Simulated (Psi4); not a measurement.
# BHSClF (SMILES FB(S)Cl): PBE0/cc-pVTZ (sweep point 3)

Aim: the vertical ionisation energy of BHSClF at PBE0/cc-pVTZ (sweep point 3), from 2 runs. 

The results are computed with Psi4 1.11.

### 1 Starting point

BHSClF has 5 atoms, charge 0, and is taken as a singlet. SMILES: `FB(S)Cl`. The shape is that of a PBE0-D4/def2-TZVP optimisation. This is one conformer, not always the lowest.

Bond lengths: F1–B2 1.319 Å, B2–S3 1.794 Å, B2–Cl4 1.749 Å, S3–H5 1.344 Å. Angles: F1–B2–S3 121.9°, F1–B2–Cl4 118.8°, S3–B2–Cl4 119.3°, B2–S3–H5 95.1°.

### 2 A single-point energy at PBE0/cc-pVTZ (sweep point 3)

Input file bclfhs.inp:

```
memory 1600 mb

molecule {
  F     -0.530000    -1.166500     0.714900
  B     -0.425100    -0.151000    -0.119600
  S      1.059600     0.851000    -0.211000
  Cl    -1.776300     0.224400    -1.165000
  H      1.721700     0.168500     0.739200
  symmetry c1
}

set globals {
  basis cc-pVTZ
  reference rks
  puream true
  scf_type pk
  dft_radial_points 99
  dft_spherical_points 590
}

energy("pbe0")
print_variables()
```

The run is started by

```sh
$ psi4 -n 1 bclfhs.inp bclfhs.out
```

bclfhs.out:

```text
[...]
  Running in c1 symmetry.
[...]
  Nuclear repulsion =  184.437112351664581
[...]
  Multiplicity = 1
[...]
  Nalpha       = 24
  Nbeta        = 24
[...]
    Number of basis functions: 142
[...]
   @RKS iter   1:  -983.39691987601532   -1.88361e-01   3.39710e-03 ADIIS/DIIS
[...]
   @RKS iter   8:  -983.48425790782801   -8.41716e-08   3.26100e-07 DIIS
[...]
    Orbital Energies [Eh]
    ---------------------
    Doubly Occupied:
       1A   -101.746737     2A    -89.074681     3A    -24.805115
       4A     -9.551634     5A     -8.035161     6A     -7.284468
       7A     -7.279976     8A     -7.278686     9A     -6.911981
      10A     -5.971837    11A     -5.968104    12A     -5.965609
      13A     -1.274353    14A     -0.879317    15A     -0.787289
      16A     -0.593540    17A     -0.516268    18A     -0.505370
      19A     -0.504347    20A     -0.424714    21A     -0.374429
      22A     -0.372174    23A     -0.351250    24A     -0.308340
[...]
  @RKS Final Energy:  -983.48425790782801
   => Energetics <=
    Nuclear Repulsion Energy =            184.4371123516645810
    One-Electron Energy =               -1725.6733487253777639
    Two-Electron Energy =                 609.4844554809458259
    DFT Exchange-Correlation Energy =     -51.7324770150607165
    Empirical Dispersion Energy =           0.0000000000000000
    VV10 Nonlocal Energy =                  0.0000000000000000
    Total Energy =                       -983.4842579078280096
[...]
 Multipole Moments:
 ------------------------------------------------------------------------------------
     Multipole            Electronic (a.u.)      Nuclear  (a.u.)        Total (a.u.)
 ------------------------------------------------------------------------------------
 L = 1.  Multiply by 2.5417464519 to convert [e a0] to [Debye]
 Dipole X            :         -2.9748903            3.3949842            0.4200938
 Dipole Y            :         -1.4282519            1.4345763            0.0063244
 Dipole Z            :         -0.3255256            0.5429553            0.2174297
 Magnitude           :                                                    0.4730692
[...]
```

It took 20 s on 1 thread of AMD EPYC 9R45 (Zen 5), shared host; peak memory 1.3 GiB.

### 3 The doublet cation

Edit bclfhs.inp of step 2 so:

```diff
@@ -1,4 +1,5 @@
-memory 1600 mb
+memory 1600 MB
 
-molecule {
+molecule geom {
+  1 2
   F     -0.530000    -1.166500     0.714900
@@ -13,3 +14,3 @@
   basis cc-pVTZ
-  reference rks
+  reference uks
   puream true
@@ -18,5 +19,5 @@
   dft_spherical_points 590
+  maxiter 150
 }
 
-energy("pbe0")
-print_variables()
+E = energy('pbe0')
```

The run is started by

```sh
$ psi4 -i bclfhs.inp -o bclfhs.out -n 1
```

bclfhs.out:

```text
[...]
  Running in c1 symmetry.
[...]
  Nuclear repulsion =  184.437112351664581
[...]
  Multiplicity = 2
[...]
  Nalpha       = 24
  Nbeta        = 23
[...]
    Number of basis functions: 142
[...]
   @UKS iter   1:  -983.03582698397497    1.72732e-01   2.80585e-03 DIIS/ADIIS
[...]
   @UKS iter  11:  -983.09025319609555   -6.56391e-08   2.17871e-07 DIIS
[...]
   @S^2 Observed:                7.594199831E-01
[...]
    Orbital Energies [Eh]
    ---------------------
    Alpha Occupied:
       1A   -101.982397     2A    -89.409189     3A    -25.017606
       4A     -9.784354     5A     -8.365659     6A     -7.516503
       7A     -7.516430     8A     -7.509916     9A     -7.149355
      10A     -6.308381    11A     -6.298287    12A     -6.294476
      13A     -1.482712    14A     -1.116256    15A     -1.087178
      16A     -0.807787    17A     -0.767767    18A     -0.731192
      19A     -0.715536    20A     -0.678477    21A     -0.640552
      22A     -0.624819    23A     -0.589740    24A     -0.568744
    Alpha Virtual:
      25A     -0.261443    26A     -0.235252    27A     -0.177001
[...]
  @UKS Final Energy:  -983.09025319609555
   => Energetics <=
    Nuclear Repulsion Energy =            184.4371123516645810
    One-Electron Energy =               -1713.4432714740582924
    Two-Electron Energy =                 597.3963497771436550
    DFT Exchange-Correlation Energy =     -51.4804438508455036
    Empirical Dispersion Energy =           0.0000000000000000
    VV10 Nonlocal Energy =                  0.0000000000000000
    Total Energy =                       -983.0902531960955457
[...]
 Multipole Moments:
 ------------------------------------------------------------------------------------
     Multipole            Electronic (a.u.)      Nuclear  (a.u.)        Total (a.u.)
 ------------------------------------------------------------------------------------
 L = 1.  Multiply by 2.5417464519 to convert [e a0] to [Debye]
 Dipole X            :         -1.7186506            3.3949842            1.6763335
 Dipole Y            :         -0.7243395            1.4345763            0.7102368
 Dipole Z            :         -0.2765635            0.5429553            0.2663918
 Magnitude           :                                                    1.8399715
[...]
```

Run time: 29 s. Hardware: 1 thread of AMD EPYC 9R45 (Zen 5), shared host; peak memory 1.3 GiB.

### 4 Results

Level: PBE0/cc-pVTZ (sweep point 3).

| quantity | value |
| --- | --- |
| singlet BHSClF: total energy | -983.48426 Eh |
| singlet BHSClF: dipole moment | 1.20 D |
| singlet BHSClF: HOMO energy | -8.39 eV |
| singlet BHSClF: LUMO energy | -0.60 eV |
| singlet BHSClF: HOMO–LUMO gap | 7.79 eV |
| doublet cation: total energy | -983.09025 Eh |
| doublet cation: HOMO energy (highest over α and β) | -15.38 eV |
| doublet cation: LUMO energy (lowest over α and β) | -12.99 eV |
| doublet cation: ⟨S²⟩ | 0.759 |
| vertical ionisation energy (to the doublet cation) | 10.721 eV |

**Reading.** Removing an electron at fixed nuclei costs 10.72 eV (1034 kJ/mol). −ε(HOMO) before ionisation, 8.39 eV, is 2.33 eV below this ionisation energy.
